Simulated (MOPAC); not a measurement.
# C11H12O (SMILES CC(=O)c1ccc(C2CC2)cc1): levels of theory compared

We compute a comparison of 6 runs (PM3, PM6, PM6-D3H4, PM6-ORG, PM7-HH, RM1) of C11H12O. 

The calculation is run with MOPAC 23.2.5.

8 further runs of the same task are left out: 1 that didn't finish, 7 set aside as unsound or not needed.

## 1. Starting point

The species is C11H12O (24 atoms), meant as a singlet with charge 0. SMILES: `CC(=O)c1ccc(C2CC2)cc1`. Geometry: a rough force-field guess. This is one conformer, not always the lowest.

Some bond lengths: C1–C2 1.506 Å, C2–O3 1.230 Å, C2–C4 1.493 Å, C4–C5 1.396 Å, C5–C6 1.402 Å, C6–C7 1.407 Å, C7–C8 1.518 Å, C8–C9 1.510 Å, C8–C10 1.510 Å, C9–C10 1.502 Å, C7–C11 1.406 Å, C4–C12 1.397 Å, C11–C12 1.400 Å, C1–H13 1.093 Å, C1–H14 1.093 Å, C1–H15 1.095 Å. Some angles: C1–C2–O3 121.1°, C1–C2–C4 118.9°, O3–C2–C4 120.0°, C2–C4–C5 122.5°, C2–C4–C12 118.6°, C5–C4–C12 118.9°, C4–C5–C6 120.1°, C5–C6–C7 122.1°, C6–C7–C8 123.7°, C6–C7–C11 116.5°.

## 2. The energy at PM3 (COSMO chloroform) (run 1)

The input, mol.xyz:

```xyz
24

C      4.039000     0.674500     0.041600
C      3.186800    -0.417900     0.632900
O      3.690000    -1.339200     1.273000
C      1.708200    -0.370000     0.431500
C      1.082600     0.651100    -0.285800
C     -0.310500     0.648200    -0.445300
C     -1.122700    -0.362900     0.099200
C     -2.632800    -0.402100    -0.050800
C     -3.307000     0.066600    -1.317500
C     -3.453300     0.865000    -0.053600
C     -0.465700    -1.378000     0.816400
C      0.924300    -1.386500     0.982700
H      3.940200     0.685100    -1.046900
H      3.764800     1.642400     0.468900
H      5.088800     0.482300     0.284500
H      1.647000     1.463500    -0.733600
H     -0.765100     1.459600    -1.010300
H     -3.116300    -1.253000     0.430700
H     -4.167300    -0.494600    -1.666300
H     -2.706800     0.478800    -2.119500
H     -4.412600     0.843700     0.452500
H     -2.953300     1.823800     0.009800
H     -1.045700    -2.186000     1.259500
H      1.387400    -2.194400     1.546500
```

The input, calc.py:

```python
from ase.calculators.mopac import MOPAC
from ase.io import read

atoms = read("mol.xyz")
calc = MOPAC(label="job", method="PM3", task="1SCF GRADIENTS PL EPS=4.71 MULLIK AUX(PRECISION=6) THREADS=1")
atoms.calc = calc
energy = atoms.get_potential_energy()
print("E =", round(energy, 6), "eV")
print("forces (eV/A):")
for sym, f in zip(atoms.get_chemical_symbols(), atoms.get_forces()):
    print(f"{sym:2s} {f[0]:10.5f} {f[1]:10.5f} {f[2]:10.5f}")
print("heat of formation (kcal/mol): %.4f" % (calc.get_final_heat_of_formation() / 0.0433641153))
```

The run is started by

```
$ export ASE_MOPAC_COMMAND="mopac PREFIX.mop > /dev/null 2>&1"
$ python calc.py
```

What it wrote:

```text
E = 0.040366 eV
forces (eV/A):
C    -0.05138   -0.58702    0.36438
C    -0.07692   -0.31273    0.18912
O    -0.04426    0.47631   -0.30754
C     0.12369    0.01261    0.00871
C    -1.02402   -0.39099    0.12710
C     0.12464   -0.40027    0.27005
C    -0.15860   -0.03839    0.00686
C     1.41288    0.52741   -0.16840
C     0.16942    0.17525    0.74066
C     0.30328   -0.57017   -0.43636
C     0.14910    0.31920   -0.18592
C    -0.95939    0.32206   -0.31421
H    -0.05654    0.15591   -0.10615
H    -0.05784    0.15866   -0.10377
H     0.22557    0.16478   -0.07848
H     0.27988    0.22544   -0.11051
H    -0.17702    0.20288   -0.14979
H     0.14327   -0.55993    0.36951
H    -0.19035   -0.17150   -0.36968
H     0.14015    0.04043   -0.43315
H    -0.26515    0.23669    0.27538
H     0.07189    0.42001    0.16650
H    -0.17356   -0.18231    0.09452
H     0.09126   -0.22434    0.15117
heat of formation (kcal/mol): 0.9309
```

The calculator wrote job.mop:

```
PM3 1SCF GRADIENTS PL EPS=4.71 MULLIK AUX(PRECISION=6) THREADS=1 DISP RELSCF=0.0001 
Title: ASE calculation

 C  4.039 1 0.6745 1 0.0416 1
 C  3.1868 1 -0.4179 1 0.6329 1
 O  3.69 1 -1.3392 1 1.273 1
 C  1.7082 1 -0.37 1 0.4315 1
 C  1.0826 1 0.6511 1 -0.2858 1
 C  -0.3105 1 0.6482 1 -0.4453 1
 C  -1.1227 1 -0.3629 1 0.0992 1
 C  -2.6328 1 -0.4021 1 -0.0508 1
 C  -3.307 1 0.0666 1 -1.3175 1
 C  -3.4533 1 0.865 1 -0.0536 1
 C  -0.4657 1 -1.378 1 0.8164 1
 C  0.9243 1 -1.3865 1 0.9827 1
 H  3.9402 1 0.6851 1 -1.0469 1
 H  3.7648 1 1.6424 1 0.4689 1
 H  5.0888 1 0.4823 1 0.2845 1
 H  1.647 1 1.4635 1 -0.7336 1
 H  -0.7651 1 1.4596 1 -1.0103 1
 H  -3.1163 1 -1.253 1 0.4307 1
 H  -4.1673 1 -0.4946 1 -1.6663 1
 H  -2.7068 1 0.4788 1 -2.1195 1
 H  -4.4126 1 0.8437 1 0.4525 1
 H  -2.9533 1 1.8238 1 0.0098 1
 H  -1.0457 1 -2.186 1 1.2595 1
 H  1.3874 1 -2.1944 1 1.5465 1
```

Wall time 0.88 s (1 thread of Arm Neoverse N1, shared host).

## 3. Energy and gradient at PM6 (run 2)

The input, input.mop:

```
GRADIENTS SINGLET DISP 1SCF BONDS PM6 AUX(PRECISION=6) T=10M THREADS=1
PM6 gradient

C      4.039000 1     0.674500 1     0.041600 1
C      3.186800 1    -0.417900 1     0.632900 1
O      3.690000 1    -1.339200 1     1.273000 1
C      1.708200 1    -0.370000 1     0.431500 1
C      1.082600 1     0.651100 1    -0.285800 1
C     -0.310500 1     0.648200 1    -0.445300 1
C     -1.122700 1    -0.362900 1     0.099200 1
C     -2.632800 1    -0.402100 1    -0.050800 1
C     -3.307000 1     0.066600 1    -1.317500 1
C     -3.453300 1     0.865000 1    -0.053600 1
C     -0.465700 1    -1.378000 1     0.816400 1
C      0.924300 1    -1.386500 1     0.982700 1
H      3.940200 1     0.685100 1    -1.046900 1
H      3.764800 1     1.642400 1     0.468900 1
H      5.088800 1     0.482300 1     0.284500 1
H      1.647000 1     1.463500 1    -0.733600 1
H     -0.765100 1     1.459600 1    -1.010300 1
H     -3.116300 1    -1.253000 1     0.430700 1
H     -4.167300 1    -0.494600 1    -1.666300 1
H     -2.706800 1     0.478800 1    -2.119500 1
H     -4.412600 1     0.843700 1     0.452500 1
H     -2.953300 1     1.823800 1     0.009800 1
H     -1.045700 1    -2.186000 1     1.259500 1
H      1.387400 1    -2.194400 1     1.546500 1
```

The run is started by

```
$ mopac input.mop
```

input.out:

```text
MOPAC v23.2.5
PM6 CALCULATION RESULTS
[...]
           Empirical Formula: C11 H12 O  =    24 atoms
      MOLECULAR POINT GROUP   :   Cs
[...]
     SCF FIELD WAS ACHIEVED
[...]
                              SUM =         -3.62300 KCAL/MOL = FINAL HEAT OF FORMATION
          TOTAL ENERGY            =      -1800.67561 EV
          ELECTRONIC ENERGY       =      -9847.18001 EV
          CORE-CORE REPULSION     =       8046.50440 EV
          COSMO AREA              =        208.07 SQUARE ANGSTROMS
          COSMO VOLUME            =        213.47 CUBIC ANGSTROMS
          GRADIENT NORM           =         67.46398          =       13.77103 PER ATOM
          IONIZATION POTENTIAL    =          9.685840 EV
          HOMO LUMO ENERGIES (EV) =         -9.686 -0.546
          NO. OF FILLED LEVELS    =         31
          MOLECULAR WEIGHT        =        160.2152         POINT GROUP:  Cs
[...]
 DIPOLE           X         Y         Z       TOTAL
 POINT-CHG.    -2.626     2.396    -1.817     3.992
 HYBRID         0.045     0.051    -0.027     0.074
 SUM           -2.580     2.447    -1.844     4.006
[...]
 * JOB ENDED NORMALLY *
[...]
```

It took 0.06 s on 1 thread of Arm Neoverse N1, shared host.

Runs 3 to 5 aren't shown in full; the table further down has their settings and results.

## 4. Energy and gradient at RM1 (run 6)

The input, c11h12o.mop:

```
RM1 GRADIENTS BONDS 1SCF DISP THREADS=1 AUX(PRECISION=6)
RM1 gradient
CC(=O)c1ccc(C2CC2)cc1
C      4.039000 1     0.674500 1     0.041600 1
C      3.186800 1    -0.417900 1     0.632900 1
O      3.690000 1    -1.339200 1     1.273000 1
C      1.708200 1    -0.370000 1     0.431500 1
C      1.082600 1     0.651100 1    -0.285800 1
C     -0.310500 1     0.648200 1    -0.445300 1
C     -1.122700 1    -0.362900 1     0.099200 1
C     -2.632800 1    -0.402100 1    -0.050800 1
C     -3.307000 1     0.066600 1    -1.317500 1
C     -3.453300 1     0.865000 1    -0.053600 1
C     -0.465700 1    -1.378000 1     0.816400 1
C      0.924300 1    -1.386500 1     0.982700 1
H      3.940200 1     0.685100 1    -1.046900 1
H      3.764800 1     1.642400 1     0.468900 1
H      5.088800 1     0.482300 1     0.284500 1
H      1.647000 1     1.463500 1    -0.733600 1
H     -0.765100 1     1.459600 1    -1.010300 1
H     -3.116300 1    -1.253000 1     0.430700 1
H     -4.167300 1    -0.494600 1    -1.666300 1
H     -2.706800 1     0.478800 1    -2.119500 1
H     -4.412600 1     0.843700 1     0.452500 1
H     -2.953300 1     1.823800 1     0.009800 1
H     -1.045700 1    -2.186000 1     1.259500 1
H      1.387400 1    -2.194400 1     1.546500 1
```

The run is started by

```
$ mopac c11h12o.mop
```

c11h12o.out:

```text
MOPAC v23.2.5
RM1 CALCULATION RESULTS
[...]
           Empirical Formula: C11 H12 O  =    24 atoms
      MOLECULAR POINT GROUP   :   Cs
[...]
     SCF FIELD WAS ACHIEVED
[...]
                              SUM =          3.65343 KCAL/MOL = FINAL HEAT OF FORMATION
          TOTAL ENERGY            =      -1863.16125 EV
          ELECTRONIC ENERGY       =      -9885.34171 EV
          CORE-CORE REPULSION     =       8022.18046 EV
          COSMO AREA              =        208.07 SQUARE ANGSTROMS
          COSMO VOLUME            =        213.47 CUBIC ANGSTROMS
          GRADIENT NORM           =         74.84316          =       15.27730 PER ATOM
          IONIZATION POTENTIAL    =          9.389208 EV
          HOMO LUMO ENERGIES (EV) =         -9.389 -0.126
          NO. OF FILLED LEVELS    =         31
          MOLECULAR WEIGHT        =        160.2152         POINT GROUP:  Cs
[...]
 DIPOLE           X         Y         Z       TOTAL
 POINT-CHG.    -1.846     1.709    -1.293     2.829
 HYBRID        -0.187     0.310    -0.217     0.422
 SUM           -2.033     2.019    -1.511     3.239
[...]
 * JOB ENDED NORMALLY *
[...]
```

Wall time 0.06 s (1 thread of Arm Neoverse N1, shared host).

## 5. All runs side by side

```csv
run,level,task,dielectric constant,partner,heat of formation (kcal/mol),dipole moment (D),HOMO energy (eV),LUMO energy (eV),wall time
1,PM3 (COSMO chloroform),energy,4.71,other method,0.93,3.80,-9.75,-0.59,0.88 s
2,PM6,gradient,–,base,-3.62,4.01,-9.69,-0.55,0.06 s
3,PM6-D3H4,gradient,–,base,2.87,4.01,-9.69,-0.55,0.06 s
4,PM6-ORG,gradient,–,base,-1.57,3.82,-9.68,-0.23,0.06 s
5,PM7-HH (COSMO chloroform),energy,4.71,base,2.28,4.67,-9.84,-0.76,0.3 s
6,RM1,gradient,–,base,3.65,3.24,-9.39,-0.13,0.06 s
```

## 6. What came out

| quantity | value |
| --- | --- |
| run 6: total energy | -68.46991 Eh |
| run 6: dipole moment | 3.24 D |
| run 6: HOMO energy | -9.39 eV |
| run 6: LUMO energy | -0.13 eV |
| run 6: HOMO–LUMO gap | 9.26 eV |
| run 6: heat of formation at this unrelaxed shape | 3.7 kcal/mol |
| run 6: largest force on an atom | 2.013 eV/Å |

The dipole moment (its size) runs from 3.24 D (RM1) to 4.67 D (PM7-HH). The two ends differ in method and solvent. The HOMO–LUMO gap runs from 9.08 eV (PM7-HH) to 9.46 eV (PM6-ORG). Force-field and semi-empirical energies have zeros of their own, so their totals don't compare. All runs together took 1.4 s, the longest 0.88 s.
